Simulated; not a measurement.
# OsI: what a guessed cell relaxes into, part 3 of 4

Aim: relax a trial structure of OsI and see where it ends.

DFT PBE, scalar-relativistic, plane waves, PAW. Earlier steps stand in the parts before.

### 4 Another rough relaxation

The end of the coarse run is made exact in the group found at a tolerance of 0.06 Å and reduced to its primitive cell.

File input.yaml:

```yaml
crystal:
  lattice:
    - [3.3992694357, 0.0, 0.0]
    - [0.0, 3.3992694357, 0.0]
    - [0.0, 0.0, 3.3992694357]
  atoms:
    - { symbol: Os, position: [0.5, 0.5, 0.5], spin: 0.66 }
    - { symbol: I, position: [0.0, 0.0, 0.0] }
basis:
  ecutwfc: 420
kpoints:
  mp_grid: { grid: [6, 6, 6] }
hamiltonian:
  xc: pbe
scf:
  occupations: { method: gaussian, width: 0.1 }
  lower_state_search: "off"
output:
  forces: true
  stress: true
  eigenvalues: true
  populations: true
magnetization:
  spin_polarized: true
relax:
  adjacent_minimum: "off"
  f_tol: 0.04
  max_steps: 70
  cell: { stress_tol: 0.4 }
```

Started as:

```
dft run input.yaml --threads 1 --pin off --max-ram 2048MiB --backend cpu --events-out ev --progress --plain --runs-dir out
```

Standard output:

```text
Warning: RAYON_NUM_THREADS=1 ignored (pool sized by the plan → 1); use --threads N
Engine: dft, aarch64-unknown-linux-gnu
Pseudopotentials: kind: paw
Pseudopotential: Os, paw, valence charge 16, recommended cutoff 420 eV (normal), Os.paw
Pseudopotential: I, paw, valence charge 17, recommended cutoff 420 eV (normal), I.paw
Functional definition: PBE
  parameter kappa = 0.804
  parameter beta = 0.06672455060314922
  exchange = pbe_x(kappa = kappa, mu = beta*pi^2/3)
  correlation = pbe_c(beta = beta)
Crystal: 2 atoms, lattice volume = 39.279 Å³
Basis set: ecut = 420 eV, 751 PW (Γ), exchange–correlation on 48×48×48 points (8 copies of the dense FFT grid, shifted against one another)
Bands: 21, of which v1, the nominal top of the filled ones, is band 17 counted from 1 (16 counted from 0)
Symmetry: 48 space group operations
Space group: Pm-3m (ITA 221), of the structure as read, at distance tolerance 3.4e-5 Å
Magnetic group: BNS 221.92 (UNI 1594), of the structure as read, at distance tolerance 3.4e-5 Å
k-points: 20 of 216
Non-local potential: Os, projectors of the file, l = 0: 3, l = 1: 2, l = 2: 2, l = 3: 1
Non-local potential: I, projectors of the file, l = 0: 2, l = 1: 2, l = 2: 2, l = 3: 2
PAW form: soft (Blöchl's): semilocal exchange-correlation on the pseudo side does not see the compensation charge
PAW one-centre angular grid: Os, 590 points (default); XC on 64 Gauss nodes
PAW one-centre angular grid: I, 590 points (default); XC on 64 Gauss nodes
Initial density: superposition of atomic densities (chi_scale 0.1, normalization cell)
Starting moments: Σ|m| = 0.66 μB on 1 of 2 sites
Initial wavefunctions: pseudopotential atomic-orbital guess
Functional: x = pbe(κ = 0.804, μ = 0.2195149727645171), c = pbe(β = 0.06672455060314922)
SCF iter   1: F=—  HF=-18894.524255 eV  |F-HF|=—  |Δ(HF+E_count)|=         —  Δρ=3.62e-2 (↑3.29e-2 ↓3.62e-2)  dr2=3.98e0  dr2_m=4.14e-2  M=0.698 μB ∫|m|=0.698 μB  β_m=1.00  ethr=3.10e-3  ⟨swp⟩=6.1  Hψ=3890  notcnv=0
preconditioner: auto → Kerker (q_TF=auto, 2.650 Å⁻¹)  [metal: Δε(μ)=0.073 eV  Ē_g=8.761 eV  σ=0.100 eV  W_gap=0.38  n_scr=18 (ndim 8)  ℏωp=22.9 eV  f_vac=0.000  D(μ)=3.19/eV (n_scr^D=32)]
spin=Collinear: Kerker preconditioning applied to the charge; magnetization (m = ρ↑ − ρ↓) channel mixes plain (no charge-response kernel on spin).
SCF iter   2: F=—  HF=-18894.028378 eV  |F-HF|=—  |Δ(HF+E_count)|=   4.96e-1  Δρ=2.05e-2 (↑2.05e-2 ↓1.58e-2)  dr2=1.18e0  dr2_m=9.36e-3  M=0.806 μB ∫|m|=0.809 μB  β_m=1.00  ethr=3.10e-3  ⟨swp⟩=2.0  Hψ=1317  notcnv=0  defer=12
preconditioner: auto → Resta (q_TF=auto, 2.650 Å⁻¹)  ε∞=7.9  [insulator: Δε(μ)=0.115 eV  Ē_g=8.745 eV  σ=0.100 eV  W_gap=0.50  n_scr=18 (ndim 8)  ℏωp=22.9 eV  f_vac=0.000  D(μ)=1.53/eV (n_scr^D=18)  ε∞_Penn≈7.9]
spin=Collinear: Resta preconditioning applied to the charge; magnetization (m = ρ↑ − ρ↓) channel mixes plain (no charge-response kernel on spin).
SCF iter   3: F=—  HF=-18893.792045 eV  |F-HF|=—  |Δ(HF+E_count)|=   2.36e-1  Δρ=7.09e-3 (↑7.09e-3 ↓7.03e-3)  dr2=9.03e-2  dr2_m=1.75e-4  M=0.789 μB ∫|m|=0.799 μB  β_m=1.00  ethr=3.10e-3  ⟨swp⟩=2.2  Hψ=1125  notcnv=0  defer=12
SCF iter   4: F=—  HF=-18893.763803 eV  |F-HF|=—  |Δ(HF+E_count)|=   2.82e-2  Δρ=2.04e-3 (↑2.04e-3 ↓1.97e-3)  dr2=6.72e-3  dr2_m=1.73e-5  M=0.776 μB ∫|m|=0.788 μB  β_m=0.30  ethr=2.74e-4  ⟨swp⟩=2.1  Hψ=1625  notcnv=0  defer=16
SCF iter   5: F=—  HF=-18893.763625 eV  |F-HF|=—  |Δ(HF+E_count)|=   1.79e-4  Δρ=1.08e-3 (↑1.07e-3 ↓1.08e-3)  dr2=7.78e-4  dr2_m=5.52e-5  M=0.792 μB ∫|m|=0.804 μB  β_m=1.00  ethr=2.04e-5  ⟨swp⟩=2.0  Hψ=939  notcnv=0  defer=16
SCF iter   6: F=—  HF=-18893.764079 eV  |F-HF|=—  |Δ(HF+E_count)|=   4.54e-4  Δρ=3.68e-4 (↑3.68e-4 ↓3.14e-4)  dr2=6.11e-5  dr2_m=2.85e-5  M=0.800 μB ∫|m|=0.812 μB  β_m=1.00  ethr=2.36e-6  ⟨swp⟩=2.1  Hψ=1163  notcnv=0  defer=16
SCF iter   7: F=—  HF=-18893.764119 eV  |F-HF|=—  |Δ(HF+E_count)|=   4.01e-5  Δρ=3.45e-4 (↑3.45e-4 ↓2.21e-4)  dr2=2.32e-5  dr2_m=2.11e-5  M=0.807 μB ∫|m|=0.819 μB  β_m=1.00  ethr=1.85e-7  ⟨swp⟩=2.3  Hψ=1120  notcnv=0  defer=16
SCF iter   8: F=—  HF=-18893.764158 eV  |F-HF|=—  |Δ(HF+E_count)|=   3.91e-5  Δρ=1.86e-4 (↑1.16e-4 ↓1.86e-4)  dr2=5.69e-6  dr2_m=7.59e-6  M=0.811 μB ∫|m|=0.823 μB  β_m=1.00  ethr=7.04e-8  ⟨swp⟩=2.5  Hψ=1297  notcnv=0  defer=16
SCF iter   9: F=—  HF=-18893.764181 eV  |F-HF|=—  |Δ(HF+E_count)|=   2.33e-5  Δρ=1.65e-4 (↑1.65e-4 ↓1.04e-4)  dr2=2.49e-6  dr2_m=6.17e-6  M=0.815 μB ∫|m|=0.828 μB  β_m=0.30  ethr=1.73e-8  ⟨swp⟩=2.0  Hψ=1184  notcnv=0  defer=16
Mixer restart at iter 9: flushing history
spin-set hold released at iteration 9 (site moments contracting): the magnetisation degrees of freedom join the quasi-Newton model from the next iteration; the mixer history was flushed
SCF iter  10: F=—  HF=-18893.764196 eV  |F-HF|=—  |Δ(HF+E_count)|=   1.54e-5  Δρ=1.48e-4 (↑1.48e-4 ↓1.07e-4)  dr2=1.03e-6  dr2_m=5.61e-6  M=0.816 μB ∫|m|=0.829 μB  β_m=0.65  ethr=7.56e-9  ⟨swp⟩=1.5  Hψ=878  notcnv=0  defer=16
SCF iter  11: F=—  HF=-18893.764218 eV  |F-HF|=—  |Δ(HF+E_count)|=   2.15e-5  Δρ=1.08e-4 (↑1.08e-4 ↓7.80e-5)  dr2=5.29e-7  dr2_m=3.05e-6  M=0.820 μB ∫|m|=0.833 μB  β_m=0.82  ethr=3.12e-9  ⟨swp⟩=2.2  Hψ=1500  notcnv=0  defer=16
SCF iter  12: F=—  HF=-18893.764220 eV  |F-HF|=—  |Δ(HF+E_count)|=   2.39e-6  Δρ=6.31e-5 (↑6.31e-5 ↓6.05e-5)  dr2=6.52e-8  dr2_m=1.33e-6  M=0.821 μB ∫|m|=0.834 μB  β_m=0.91  ethr=3.03e-10  ⟨swp⟩=6.0  Hψ=4154  notcnv=0
iter 13 did not close the SCF: its close was put off for a magnetic moment that had not settled (scf_convergence_deferred on its scf_iter line)
SCF iter  13: F=-18893.764223 eV  HF=-18893.764223 eV  |F-HF|=2.15e-10  |Δ(HF+E_count)|=   2.39e-6  Δρ=2.85e-6 (↑2.85e-6 ↓1.70e-6)  dr2=1.85e-9  dr2_m=1.53e-9  M=0.825 μB ∫|m|=0.838 μB  β_m=0.95  ethr=1.98e-10  ⟨swp⟩=6.1  Hψ=3825  notcnv=0
SCF iter  14: F=-18893.764223 eV  HF=-18893.764223 eV  |F-HF|=7.28e-12  |Δ(HF+E_count)|=   2.66e-9  Δρ=4.15e-7 (↑3.29e-7 ↓4.15e-7)  dr2=5.00e-11  dr2_m=3.21e-11  M=0.825 μB ∫|m|=0.838 μB  ethr=5.61e-12  ⟨swp⟩=1.1  Hψ=2506  notcnv=0
SCF 1 converged in 14 iterations: F = -18893.764223 eV  dr2 = 5.00e-11
relax step   1: F+E_penalty+E_count = -18893.76422275 eV  Δ(F+E_penalty+E_count) = +0.000e0 eV  max|allowed force component| = 1.834e-29 eV/Å  Δτ_max = 0.0000 Å  P = -1.039 GPa  Ω = 39.279 Å³  (14 SCF iters, dr2 threshold 1.00e-7 eV, accepted)
Crystal: 2 atoms, lattice volume = 38.398 Å³
Basis set: ecut = 420 eV, 739 PW (Γ), exchange–correlation on 48×48×48 points (8 copies of the dense FFT grid, shifted against one another)
Initial density: handed on by an earlier stage of this run
Starting moments: Σ|m| = 0.66 μB on 1 of 2 sites; this step starts from the density that it was given
Initial wavefunctions: those handed on with the density
iter 1 solved again at ethr=1.19e-5 eV; its pass at ethr=3.10e-3 eV (dr2=3.93e-3 eV) is discarded
SCF iter   1: F=—  HF=-18893.762212 eV  |F-HF|=—  |Δ(HF+E_count)|=         —  Δρ=1.28e-3 (↑8.79e-4 ↓1.28e-3)  dr2=4.00e-3  dr2_m=4.25e-5  M=0.825 μB ∫|m|=0.836 μB  β_m=0.30  ethr=1.19e-5  ⟨swp⟩=1.4  Hψ=4774  notcnv=0
preconditioner: auto → Kerker (q_TF=auto, 2.660 Å⁻¹)  [metal: Δε(μ)=0.025 eV  Ē_g=8.935 eV  σ=0.100 eV  W_gap=0.14  n_scr=18 (ndim 8)  ℏωp=23.2 eV  f_vac=0.000  D(μ)=2.18/eV (n_scr^D=18)]
spin=Collinear: Kerker preconditioning applied to the charge; magnetization (m = ρ↑ − ρ↓) channel mixes plain (no charge-response kernel on spin).
SCF iter   2: F=—  HF=-18893.761704 eV  |F-HF|=—  |Δ(HF+E_count)|=   5.08e-4  Δρ=8.14e-4 (↑5.27e-4 ↓8.14e-4)  dr2=1.25e-3  dr2_m=4.27e-5  M=0.821 μB ∫|m|=0.832 μB  β_m=0.48  ethr=1.19e-5  ⟨swp⟩=1.0  Hψ=840  notcnv=0
SCF iter   3: F=—  HF=-18893.761499 eV  |F-HF|=—  |Δ(HF+E_count)|=   2.05e-4  Δρ=4.54e-4 (↑4.54e-4 ↓2.89e-4)  dr2=7.46e-5  dr2_m=3.04e-5  M=0.813 μB ∫|m|=0.824 μB  β_m=0.74  ethr=3.78e-6  ⟨swp⟩=1.6  Hψ=901  notcnv=0
SCF iter   4: F=—  HF=-18893.761525 eV  |F-HF|=—  |Δ(HF+E_count)|=   2.58e-5  Δρ=1.36e-4 (↑1.36e-4 ↓1.13e-4)  dr2=2.05e-6  dr2_m=4.87e-6  M=0.805 μB ∫|m|=0.816 μB  β_m=0.87  ethr=2.26e-7  ⟨swp⟩=2.1  Hψ=1255  notcnv=0
SCF iter   5: F=—  HF=-18893.761532 eV  |F-HF|=—  |Δ(HF+E_count)|=   7.44e-6  Δρ=1.06e-4 (↑1.06e-4 ↓6.73e-5)  dr2=1.48e-6  dr2_m=2.57e-6  M=0.801 μB ∫|m|=0.812 μB  β_m=0.94  ethr=6.06e-10  ⟨swp⟩=7.3  Hψ=4020  notcnv=0
SCF iter   6: F=—  HF=-18893.761537 eV  |F-HF|=—  |Δ(HF+E_count)|=   4.59e-6  Δρ=2.52e-5 (↑2.52e-5 ↓2.38e-5)  dr2=2.16e-7  dr2_m=1.50e-7  M=0.796 μB ∫|m|=0.807 μB  β_m=0.97  ethr=4.50e-9  ⟨swp⟩=2.2  Hψ=1515  notcnv=0
SCF iter   7: F=-18893.761537 eV  HF=-18893.761537 eV  |F-HF|=2.04e-8  |Δ(HF+E_count)|=   3.21e-7  Δρ=5.68e-6 (↑5.14e-6 ↓5.68e-6)  dr2=4.00e-8  dr2_m=1.03e-9  M=0.795 μB ∫|m|=0.805 μB  ethr=6.06e-10  ⟨swp⟩=5.4  Hψ=3333  notcnv=0
SCF 2 converged in 7 iterations: F = -18893.761537 eV  dr2 = 4.00e-8
relax step   2: F+E_penalty+E_count = -18893.76153723 eV  Δ(F+E_penalty+E_count) = +2.686e-3 eV  max|allowed force component| = 2.879e-29 eV/Å  Δτ_max = 0.0000 Å  P = +2.159 GPa  Ω = 38.398 Å³  energy of the carried Pulay correction = +2.277e-4 eV  (7 SCF iters, dr2 threshold 2.00e-7 eV, rejected (line search))
Crystal: 2 atoms, lattice volume = 38.988 Å³
iter 1 solved again at ethr=5.87e-6 eV; its pass at ethr=3.10e-3 eV (dr2=1.94e-3 eV) is discarded
SCF iter   1: F=—  HF=-18893.765588 eV  |F-HF|=—  |Δ(HF+E_count)|=         —  Δρ=8.59e-4 (↑6.22e-4 ↓8.59e-4)  dr2=1.94e-3  dr2_m=1.71e-5  M=0.791 μB ∫|m|=0.804 μB  β_m=0.30  ethr=5.87e-6  ⟨swp⟩=1.4  Hψ=4783  notcnv=0
preconditioner: auto → Kerker (q_TF=auto, 2.654 Å⁻¹)  [metal: Δε(μ)=0.038 eV  Ē_g=8.830 eV  σ=0.100 eV  W_gap=0.21  n_scr=18 (ndim 8)  ℏωp=23.0 eV  f_vac=0.000  D(μ)=2.46/eV (n_scr^D=26)]
spin=Collinear: Kerker preconditioning applied to the charge; magnetization (m = ρ↑ − ρ↓) channel mixes plain (no charge-response kernel on spin).
SCF iter   2: F=—  HF=-18893.765344 eV  |F-HF|=—  |Δ(HF+E_count)|=   2.44e-4  Δρ=5.56e-4 (↑3.54e-4 ↓5.56e-4)  dr2=6.03e-4  dr2_m=1.92e-5  M=0.796 μB ∫|m|=0.808 μB  β_m=0.48  ethr=5.87e-6  ⟨swp⟩=1.0  Hψ=840  notcnv=0
SCF iter   3: F=—  HF=-18893.765247 eV  |F-HF|=—  |Δ(HF+E_count)|=   9.70e-5  Δρ=3.36e-4 (↑3.36e-4 ↓2.12e-4)  dr2=3.60e-5  dr2_m=1.80e-5  M=0.803 μB ∫|m|=0.815 μB  β_m=0.74  ethr=1.83e-6  ⟨swp⟩=1.7  Hψ=895  notcnv=0
SCF iter   4: F=—  HF=-18893.765260 eV  |F-HF|=—  |Δ(HF+E_count)|=   1.21e-5  Δρ=1.03e-4 (↑1.03e-4 ↓9.78e-5)  dr2=9.50e-7  dr2_m=3.25e-6  M=0.809 μB ∫|m|=0.821 μB  β_m=0.87  ethr=1.09e-7  ⟨swp⟩=2.0  Hψ=1371  notcnv=0
SCF iter   5: F=—  HF=-18893.765264 eV  |F-HF|=—  |Δ(HF+E_count)|=   4.44e-6  Δρ=8.98e-5 (↑8.98e-5 ↓5.61e-5)  dr2=1.09e-6  dr2_m=1.83e-6  M=0.812 μB ∫|m|=0.824 μB  β_m=0.94  ethr=2.88e-9  ⟨swp⟩=2.0  Hψ=1342  notcnv=0
SCF iter   6: F=—  HF=-18893.765267 eV  |F-HF|=—  |Δ(HF+E_count)|=   2.95e-6  Δρ=1.37e-5 (↑1.12e-5 ↓1.37e-5)  dr2=1.01e-7  dr2_m=2.49e-8  M=0.816 μB ∫|m|=0.828 μB  β_m=0.97  ethr=2.88e-9  ⟨swp⟩=2.3  Hψ=1530  notcnv=0
SCF iter   7: F=—  HF=-18893.765267 eV  |F-HF|=—  |Δ(HF+E_count)|=   6.10e-8  Δρ=2.85e-6 (↑2.80e-6 ↓2.85e-6)  dr2=9.80e-9  dr2_m=4.86e-10  M=0.816 μB ∫|m|=0.829 μB  β_m=0.96  ethr=3.05e-10  ⟨swp⟩=2.6  Hψ=1453  notcnv=0
SCF iter   8: F=-18893.765267 eV  HF=-18893.765267 eV  |F-HF|=6.08e-10  |Δ(HF+E_count)|=  2.80e-10  Δρ=1.15e-6 (↑1.15e-6 ↓5.47e-7)  dr2=1.13e-9  dr2_m=1.11e-10  M=0.816 μB ∫|m|=0.829 μB  ethr=3.88e-12  ⟨swp⟩=3.6  Hψ=3563  notcnv=0
SCF 3 converged in 8 iterations: F = -18893.765267 eV  dr2 = 1.13e-9
relax step   3: F+E_penalty+E_count = -18893.76526698 eV  Δ(F+E_penalty+E_count) = -1.044e-3 eV  max|allowed force component| = 5.180e-29 eV/Å  Δτ_max = 0.0000 Å  P = -0.023 GPa  Ω = 38.988 Å³  energy of the carried Pulay correction = +7.458e-5 eV  (8 SCF iters, accepted)
Initial wavefunctions: pseudopotential atomic-orbital guess (no wavefunctions were taken with the density)
iter 1 solved again at ethr=8.14e-8 eV; its pass at ethr=3.10e-3 eV (dr2=2.69e-5 eV) is discarded
SCF iter   1: F=—  HF=-18893.765173 eV  |F-HF|=—  |Δ(HF+E_count)|=         —  Δρ=8.18e-6 (↑8.18e-6 ↓7.83e-6)  dr2=1.59e-8  dr2_m=4.29e-10  M=0.816 μB ∫|m|=0.829 μB  β_m=0.30  ethr=8.14e-8  ⟨swp⟩=3.1  Hψ=6305  notcnv=0
preconditioner: auto → Kerker (q_TF=auto, 2.654 Å⁻¹)  [metal: Δε(μ)=0.019 eV  Ē_g=8.831 eV  σ=0.100 eV  W_gap=0.11  n_scr=18 (ndim 8)  ℏωp=23.0 eV  f_vac=0.000  D(μ)=2.25/eV (n_scr^D=26)]
spin=Collinear: Kerker preconditioning applied to the charge; magnetization (m = ρ↑ − ρ↓) channel mixes plain (no charge-response kernel on spin).
SCF iter   2: F=—  HF=-18893.765171 eV  |F-HF|=—  |Δ(HF+E_count)|=   2.71e-6  Δρ=5.72e-6 (↑5.72e-6 ↓5.44e-6)  dr2=7.87e-9  dr2_m=2.38e-10  M=0.816 μB ∫|m|=0.829 μB  β_m=0.61  ethr=4.81e-11  ⟨swp⟩=2.3  Hψ=1536  notcnv=0
SCF iter   3: F=-18893.765171 eV  HF=-18893.765171 eV  |F-HF|=4.58e-10  |Δ(HF+E_count)|=   2.25e-9  Δρ=1.02e-6 (↑1.02e-6 ↓8.71e-7)  dr2=7.31e-10  dr2_m=9.18e-12  M=0.816 μB ∫|m|=0.829 μB  ethr=3.88e-12  ⟨swp⟩=3.7  Hψ=3781  notcnv=0
SCF 4 converged in 3 iterations: F = -18893.765171 eV  dr2 = 7.31e-10
relax step   4: F+E_penalty+E_count = -18893.76517070 eV  Δ(F+E_penalty+E_count) = +9.628e-5 eV  max|allowed force component| = 4.076e-30 eV/Å  Δτ_max = 0.0000 Å  P = -0.020 GPa  Ω = 38.988 Å³  stress off target by 1.98e-2 GPa  SCF on the basis re-selected at this cell (its energy is not comparable with the rows above)  (3 SCF iters)
basis re-selected at this cell: Δ(F+E_penalty+E_count) = +9.628e-5 eV, ΔP = +0.003 GPa vs the last step (what re-selecting the basis moved, of the pressure what is left beyond the Pulay correction that the steps carried, after the strain that the cell walked since its last selection, with what the two solves' SCF thresholds leave and, on support functions, any second-order correction that the steps lacked; it is no measure of the basis error at this ecutwfc). This SCF's stress stands 1.98e-2 GPa from its target on what of the cell is left free (relax.cell.stress_tol is 4.00e-1 GPa) and its largest allowed force component is 4.08e-30 eV/Å (relax.f_tol is 4.00e-2 eV/Å): within both
SCF converged after 3 iterations
Magnetization: 0.8164 μB (16.9082 up, 16.0918 down)
Absolute magnetization: 0.8292 μB (∫|ρ↑−ρ↓|, with the PAW one-centre terms)
Spin contamination: 0.0044 ħ² per cell (⟨S²⟩ above its minimum at these occupations)
Per-site moments (μB) at R_I (Å): [(0.7213646509344241, 1.211336656643395), (0.053432491892576664, 1.211336656643395)]
Free energy (F): -18893.765171 eV
Harris-Foulkes:  -18893.765171 eV  (|F-HF|=4.58e-10)
Internal energy: -18893.753901 eV  (E = F + TS)
E sigma→0 (E₀):  -18893.759536 eV
Entropy (-TS):   -0.011270 eV (-5.635 meV/atom)
Fermi energy:    18.806523 eV
--- Per-component energies (eV) ---
  E_band       = -373.880094
  E_kinetic    = 759.067597
  E_local      = -2250.701945  (includes V_loc(G=0)·N_el)
  E_nonlocal   = -95.392408
  E_hartree    = 1124.571069
  E_xc         = -395.853004
  E_vxc        = -414.035473  (∫ρ·V_xc dr)
  E_paw        = -13825.830737  (= ΣΔE_a)
  E_vpaw       = -621.960960  (= ΣTr[D̂ρ^β])
  E_aug_tail   = -0.000094  (compensation charges beyond the density's cutoff)
  E_ewald      = -4209.614379
  E_smearing   = -0.011270  (= −TS)
  E_closure    = 0.000000  (closes the sum)
  Σ components = -18893.765171   (vs F -18893.765171, Δ=0.00e0)
--- Forces (eV/Å), atoms counted from 1 ---
  atom   1  Os     0.00000000     0.00000000     0.00000000
  atom   2  I     -0.00000000     0.00000000     0.00000000
  max |Σ_I F_I| component: 8.68e-30 eV/Å
--- Stress (GPa, compression-positive) ---
       -0.019768      -0.000000      -0.000000
        0.000000      -0.019768      -0.000000
       -0.000000      -0.000000      -0.019768
  P = ⅓ Tr σ = -0.0198 GPa (-0.198 kbar)
--- Band table (eV; the first three rows and the last of 40) ---
  k-point 0 ↑: bands = ["-67.0554", "-28.6166", "-28.6166", "-28.5895", "-28.5895", "-28.5895", "-26.5775", "-26.5775", "-26.5775", "1.8526", "14.8004", "14.8004", "15.6138", "15.6138", "15.6138", "17.7026", "17.7026", "17.7026", "18.5029", "25.7578", "25.7578"]
  k-point 1 ↑: bands = ["-67.0551", "-28.6165", "-28.6131", "-28.5911", "-28.5911", "-28.5894", "-26.5907", "-26.5754", "-26.5754", "2.1349", "12.8287", "14.9327", "15.1298", "15.1298", "16.1306", "17.7344", "18.4626", "18.4626", "20.1709", "24.9230", "26.7420"]
  k-point 2 ↑: bands = ["-67.0545", "-28.6163", "-28.6062", "-28.5944", "-28.5944", "-28.5893", "-26.6169", "-26.5712", "-26.5712", "2.8309", "10.3279", "14.5091", "14.5091", "15.2269", "17.5133", "17.7992", "19.8936", "19.8936", "21.6857", "23.5955", "26.0688"]
  k-point 19 ↓: bands = ["-66.6872", "-28.5884", "-28.5884", "-28.5884", "-28.5827", "-28.5827", "-26.1471", "-26.1471", "-26.1471", "5.3230", "11.1155", "11.1155", "11.1155", "19.5583", "19.5583", "19.6298", "19.6298", "19.6298", "21.2191", "21.2191", "21.2191"]
--- Relaxed structure (3 steps of the walk, 2 accepted, 1 SCFs on fresh bases) ---
  F+E_penalty+E_count = -18893.76517070 eV   max|allowed force component| = 4.076e-30 eV/Å   (the final SCF, on the basis selected at the relaxed cell)
  cell:  # Å, volume = 38.9880 Å³
    - [3.3908632474779417, -6.419766481290786e-35, -6.419766481290786e-35]
    - [-1.925929944387236e-34, 3.3908632474779417, 3.209883240645393e-35]
    - [-1.925929944387236e-34, 3.209883240645393e-35, 3.3908632474779417]
  atoms:
    - { symbol: Os, position: [0.5000000000000001, 0.5000000000000001, 0.5000000000000001] }
    - { symbol: I, position: [-6.870586414873056e-47, 5.367645636619575e-48, -2.14705825464783e-48] }
--- Löwdin populations: 2 sites ---
  site symbol       q [e]    m [muB]
     0     Os     16.1041     0.7565
     1      I     16.5187     0.0807
  spilling = 0.011429 (of n_electrons = 33.000000)
```

Run time: 17 s. Hardware: 1 thread of Arm Neoverse N1, shared host; peak memory 0.35 GiB.

The steps of the relaxation:

| step | E - E(step 1) (eV/cell) | largest force component (eV/Å) | pressure (GPa) | volume (Å³) |
| --- | --- | --- | --- | --- |
| 1 | 0.0000 | 0.0000 | -1.04 | 39.28 |
| 2 | 0.0027 | 0.0000 | 2.16 | 38.40 |
| 3 | -0.0010 | 0.0000 | -0.02 | 38.99 |
| 4 | -0.0009 | 0.0000 | -0.02 | 38.99 |

Step 1 is the start. Step 4 repeats the geometry before it on a plane-wave basis chosen anew for that cell, so its energy need not be comparable with the rows above. Step 2 was tried and not accepted.

|  | before | after | change |
| --- | --- | --- | --- |
| a (Å) | 3.399 | 3.391 | -0.2 % |
| b (Å) | 3.399 | 3.391 | -0.2 % |
| c (Å) | 3.399 | 3.391 | -0.2 % |
| volume (Å³/atom) | 19.64 | 19.49 | -0.7 % |
| shortest distance (Å) | 2.944 | 2.937 | -0.2 % |
| space group (0.01 Å) | Pm-3m | Pm-3m | same |

The run keeps the 48 symmetry operations of the start, so it could not have lowered the symmetry.

By site:

```
atom  moment in the atom's sphere (μB)  Löwdin electrons
 Os1                              0.72             16.10
  I2                              0.05             16.52
```

The Löwdin counts miss 0.38 of the 33 electrons, which the atomic orbitals do not span, so they are no charges.

[end of part 3 of 4]
